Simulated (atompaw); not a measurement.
# A PAW (atompaw) potential for Tb, from input to tests

Task: generate the file, and judge it by its logarithmic derivatives, its ghosts and its cutoff.

Program: atompaw 4.2.0.5. Reference atom: PBE, scalar-relativistic, spherical and spin-unpolarised. All values are calculated.

### Step 1. Settings

Typed settings, in words:

- element: terbium (Tb, Z = 65)
- type: PAW
- frozen core: [Kr] 4d10
- valence charge: 19
- reference configuration: 4f8 5s2 5p6 5d1 6s2 6p0
- partial waves: 5s (bound): rc 2.10 bohr; 6s (bound): rc 2.75 bohr; 5p (bound): rc 2.35 bohr; 6p (bound, empty): rc 2.75 bohr; 5d (bound): rc 2.35 bohr; 5d channel at 4.75 Ry: rc 2.35 bohr; 4f (bound): rc 0.85 bohr; 4f channel at 1.65 Ry: rc 0.85 bohr
- local potential: troulliermartins scheme with l = 4 at -0.5 Ry, radius 1.95 bohr
- core correction: smooth core density matched at 2.10 bohr
- augmentation charge: gaussian compensation charge, radius 2.60 bohr; PAW radius 2.75 bohr; waves and projectors: custom polynom vanderbiltortho

The nodes and maxima of the atom's own shells, from an earlier all-electron run, set the scale for the radii.

All-electron outer shells of the reference configuration (PBE, scalar-relativistic, ld1.x):

```csv
shell,level (eV),outermost node (bohr),outermost maximum (bohr)
4p,-287.57,0.28,0.53
4d,-153.88,0.26,0.55
5s,-51.27,0.64,1.18
5p,-27.89,0.69,1.33
4f,-8.97,–,0.55
6s,-4.19,1.57,3.32
5d,-2.42,0.77,1.94
6p,-1.33,1.89,4.54
```

### Step 2. The generation run

Contents of Tb.input:

```
Tb 65
GGA-PBE scalarrelativistic loggrid 2001 logderivrange -6 5 276
6 6 5 4 0 0
6 1 0
5 2 1
4 3 8
0 0 0
c
c
c
c
v
v
c
c
c
v
v
c
c
v
v
3
2.75 2.60 1.95 2.10
n
n
y
4.75
n
y
1.65
n
custom polynom vanderbiltortho gaussian
4 -0.5 troulliermartins
2.10
2.75
2.35
2.75
2.35
2.35
0.85
0.85
PWSCFOUT
UPFDX 0.0125d0 UPFXMIN -7.d0 UPFZMESH 65.d0
END
```

Run with:

```sh
$ atompaw < Tb.input > Tb.log
```

The output, the file Tb (summary file):

```text
 Completed calculations for Tb (AE)

 Exchange-correlation type: GGA, Perdew-Burke-Ernzerhof

 Radial integration grid is logarithmic 
 r0 =   1.0423744E-04 h =   6.7754336E-03   n =      2001 rmax =   8.0000000E+01

 Scalar relativistic calculation

 AEatom converged in  48 iterations
   nz     =  65.00
   delta  =       7.337685981036E-16

 All Electron Orbital energies:         
  n  l      occupancy      energy
  1  0      2.0000000E+00 -3.8122779E+03
  2  0      2.0000000E+00 -6.3237972E+02
  3  0      2.0000000E+00 -1.4071237E+02
  4  0      2.0000000E+00 -2.8296384E+01
  5  0      2.0000000E+00 -3.7685916E+00
  6  0      2.0000000E+00 -3.0828036E-01
  2  1      6.0000000E+00 -5.6193162E+02
  3  1      6.0000000E+00 -1.1899129E+02
  4  1      6.0000000E+00 -2.1136349E+01
  5  1      6.0000000E+00 -2.0498147E+00
  6  1      0.0000000E+00 -9.7894811E-02
  3  2      1.0000000E+01 -9.0704679E+01
  4  2      1.0000000E+01 -1.1310074E+01
  5  2      1.0000000E+00 -1.7813009E-01
  4  3      8.0000000E+00 -6.5925977E-01

 Total energy
   Total                    :   -23417.58052352711456

 ---
 Completed calculations for Tb (SC)

 Exchange-correlation type: GGA, Perdew-Burke-Ernzerhof

 Radial integration grid is logarithmic 
 r0 =   1.0423744E-04 h =   6.7754336E-03   n =      2001 rmax =   8.0000000E+01

 Scalar relativistic calculation

 SCatom converged in   4 iterations
   nz     =  65.00
   delta  =       9.830390871334E-16

 Valence Electron Orbital energies:         
  n  l      occupancy      energy
   5  0      2.0000000E+00 -3.7685916E+00
   6  0      2.0000000E+00 -3.0828036E-01
   5  1      6.0000000E+00 -2.0498147E+00
   6  1      0.0000000E+00 -9.7894811E-02
   5  2      1.0000000E+00 -1.7813009E-01
   4  3      8.0000000E+00 -6.5925977E-01

 Total energy
   Total                    :   -23417.58052352807499
   Valence                  :     -727.88639873637169

 PAW parameters: 
       lmax =            3
         rc =    2.7582589520982159     
        irc =         1504
   rc_shape =    2.6127259269756884     
    rc_vloc =    1.9523562093398583     
    rc_core =    2.1034325529838376     
   Vloc: Norm-conserving Troullier-Martins with l= 4;e=  -5.0000E-01
   Projector type: polynomial pseudization + Vanderbilt ortho.
   Gaussian compensation charge shape with gausstol =   1.0000E-04

 Number of basis functions     8
 No.   n  nodes  l      Energy         Cp coeff         Occ
  1    5    4    0   -0.3768592E+01  0.2378888E+00  0.2000000E+01
  2    6    5    0   -0.3082804E+00  0.9136405E+01  0.2000000E+01
  3    5    3    1   -0.2049815E+01  0.9059883E+00  0.6000000E+01
  4    6    4    1   -0.9789481E-01  0.4604413E+02  0.0000000E+00
  5    5    2    2   -0.1781301E+00  0.3106961E+01  0.1000000E+01
  6  999    3    2    0.4750000E+01  0.6185425E+00  0.0000000E+00
  7    4    0    3   -0.6592598E+00  0.3891434E+02  0.8000000E+01
  8  999    1    3    0.1650000E+01  0.2277815E+03  0.0000000E+00

 Eigenvalues of overlap operator (in the basis of projectors):
    1        4.09314477E-01
    2        9.38540696E-01
    3        2.56019935E+00
    4        2.86189166E+00
    5        2.10628159E+01
    6        6.18243306E+01
    7        1.69007499E+03
    8        2.57988176E+04

 Orbital leakage outside PAW augmentation regions
   orb  is_core?  %out_of_sphere
   1 0    T           0.00
   2 0    T           0.00
   3 0    T          -0.00
   4 0    T           0.00
   5 0    F           0.55
   6 0    F          81.27
   2 1    T           0.00
   3 1    T           0.00
   4 1    T           0.00
   5 1    F           2.92
   6 1    F          95.13
   3 2    T           0.00
   4 2    T           0.00
   5 2    F          43.36
   4 3    F           0.60

 Summary of PAW energies
   Total valence energy     :   -727.88674297044236
   Smooth energy            :    132.97948851285048
   One center               :   -860.86623148329284
   Smooth kinetic           :    167.61941298088740
   Vloc energy              :    -31.89492502027686
   Smooth exch-corr         :    -21.40984095037276
   One-center xc            :   -489.59522515968325
```

Run time: 23 s. Hardware: 1 thread of Intel Xeon Platinum 8488C, shared host.

Partial waves on a coarse radial grid (AE all-electron, PS pseudo):

```tsv
r (bohr)	4f AE	4f PS	6p AE	6p PS
0.106	0.0978	0.0040	-0.0207	-0.0016
0.212	0.4596	0.0561	-0.0576	-0.0063
0.317	0.8151	0.2256	0.0472	-0.0138
0.423	1.0284	0.5198	0.1073	-0.0235
0.529	1.1003	0.8287	0.0889	-0.0349
0.635	1.0798	1.0053	0.0263	-0.0470
0.740	1.0122	1.0070	-0.0456	-0.0590
0.846	0.9239	0.9239	-0.1087	-0.0699
0.952	0.8311	0.8311	-0.1541	-0.0789
1.058	0.7415	0.7415	-0.1803	-0.0850
1.163	0.6593	0.6593	-0.1890	-0.0874
1.269	0.5839	0.5839	-0.1832	-0.0856
1.375	0.5163	0.5163	-0.1659	-0.0791
1.481	0.4562	0.4562	-0.1401	-0.0677
1.587	0.4031	0.4031	-0.1083	-0.0515
1.692	0.3566	0.3566	-0.0730	-0.0309
1.798	0.3154	0.3154	-0.0352	-0.0060
1.904	0.2791	0.2791	0.0035	0.0224
2.010	0.2473	0.2473	0.0422	0.0534
2.115	0.2196	0.2196	0.0798	0.0857
2.221	0.1950	0.1950	0.1165	0.1192
2.327	0.1735	0.1735	0.1515	0.1525
2.433	0.1545	0.1545	0.1848	0.1850
2.538	0.1380	0.1380	0.2158	0.2158
2.644	0.1232	0.1232	0.2451	0.2451
2.750	0.1102	0.1102	0.2724	0.2724
```

### Step 3. Scattering by logarithmic derivatives

Taken from the files of the generation run. The phase is arctan(r·u′/u) with u = r·R, unwrapped, with energies in Ry. A pole is an energy at which the radial function vanishes at the test radius. The pseudo phase is shifted by a multiple of π to meet the all-electron one at the reference energy. Levels narrower than the energy grid can be missing from the poles. The last column is the largest difference on the grid between −1 and +1 Ry.

| channel | radius (bohr) | reference (Ry) | poles AE | poles PS | window around the reference with phases within 0.05 rad (Ry) | largest difference near zero (rad) |
| --- | --- | --- | --- | --- | --- | --- |
| s | 2.76 | -0.31 | -3.70, 2.98 | -3.70, 2.00, 4.36 | below 1.4 | 0.034 |
| p | 2.76 | -0.10 | -1.85, 4.46 | -1.85, 3.02 | below 0.9 | 0.052 |
| d | 2.76 | -0.18 | 0.72 | 0.72 | the whole range | 0.000 |
| f | 2.76 | -0.66 | -0.63, 3.77 | -0.63, 3.78 | the whole range | 0.000 |

Phases (rad) along the scan:

```tsv
E (Ry)	p AE	p PS	d AE	d PS
-6.00	1.410	1.409	1.420	1.420
-5.52	1.401	1.400	1.413	1.413
-5.04	1.391	1.389	1.405	1.405
-4.56	1.378	1.376	1.396	1.396
-4.08	1.360	1.359	1.385	1.385
-3.60	1.336	1.334	1.371	1.371
-3.12	1.294	1.292	1.354	1.354
-2.64	1.186	1.184	1.332	1.331
-2.16	-0.612	-0.614	1.300	1.300
-1.68	-1.657	-1.657	1.250	1.250
-1.20	-1.764	-1.765	1.156	1.156
-0.72	-1.836	-1.837	0.902	0.902
-0.24	-1.922	-1.922	-0.377	-0.377
0.24	-2.061	-2.062	-1.357	-1.357
0.72	-2.363	-2.379	-1.571	-1.571
1.20	-3.154	-3.275	-1.676	-1.676
1.68	-4.021	-4.157	-1.762	-1.763
2.16	-4.363	-4.474	-1.868	-1.869
2.64	-4.511	-4.625	-2.052	-2.053
3.12	-4.593	-4.734	-2.532	-2.535
3.60	-4.647	-4.860	-3.651	-3.654
4.08	-4.687	-5.138	-4.246	-4.247
4.56	-4.719	-6.556	-4.452	-4.452
```

### Step 4. Plane-wave convergence, by spherical Bessel functions

This step uses the generator's waves and projectors in a separate script. Basis: spherical Bessel functions vanishing at 20 bohr, q² up to the cutoff; potential fixed at the reference.

All-electron valence levels (Ry): 5s -3.7686, 6s -0.3083, 5p -2.0498, 6p -0.0979, 5d -0.1781, 4f -0.6593. The lowest levels of each channel (Ry) by cutoff; the last column sums, over occupied levels, occupation times the distance from the level at 400 Ry. A positive value at high cutoff is not a bound level.

```tsv
cutoff (Ry)	s #1	s #2	p #1	p #2	d #1	f #1	Σ f·Δε (mRy)
8	-3.7462	-0.3081	-1.9470	-0.0970	-0.1288	0.0963	6752.9
18	-3.7683	-0.3083	-2.0490	-0.0979	-0.1778	0.0962	6047.3
35	-3.7686	-0.3083	-2.0498	-0.0979	-0.1781	0.0962	6041.6
55	-3.7686	-0.3083	-2.0498	-0.0979	-0.1781	0.0962	6041.3
90	-3.7686	-0.3083	-2.0498	-0.0979	-0.1781	0.0960	6039.2
140	-3.7686	-0.3083	-2.0498	-0.0979	-0.1781	-0.6208	304.9
230	-3.7686	-0.3083	-2.0498	-0.0979	-0.1781	-0.6538	40.9
300	-3.7686	-0.3083	-2.0498	-0.0979	-0.1781	-0.6584	3.9
400	-3.7686	-0.3083	-2.0498	-0.0979	-0.1781	-0.6589	0.0
```

The sum stays within 10 mRy from 300 Ry and within 1 mRy only somewhere over 300 Ry. The sum leaves out empty levels, which can need more. Ghost test: no level below the all-electron spectrum of its channel (s, p, d, f tested).

### Step 5. Summary of results

| quantity | value |
| --- | --- |
| cutoffs for 10 and 1 mRy, occupied levels | 300 Ry and over 300 Ry |
| bound ghosts | none found |
| largest phase difference near zero energy, channels read | 0.052 rad |
| lowest eigenvalue of the overlap (Bessel basis) | 0.549 (s) |
| share of valence orbitals outside the PAW sphere | 5s 1 %, 6s 81 %, 5p 3 %, 6p 95 %, 5d 43 %, 4f 1 % |
| UPF file | written |

The potential is very hard: the looser tolerance needs 300 Ry. The tighter tolerance needs over 300 Ry, and converged work needs a cutoff nearer that. The slowest occupied level is 4f: taken alone it needs 300 Ry to come within 1 mRy, against 15 Ry for 5p. It is free of bound ghosts as far as tested. Of the channels read, p scatters worst near zero energy, by up to 0.05 rad.
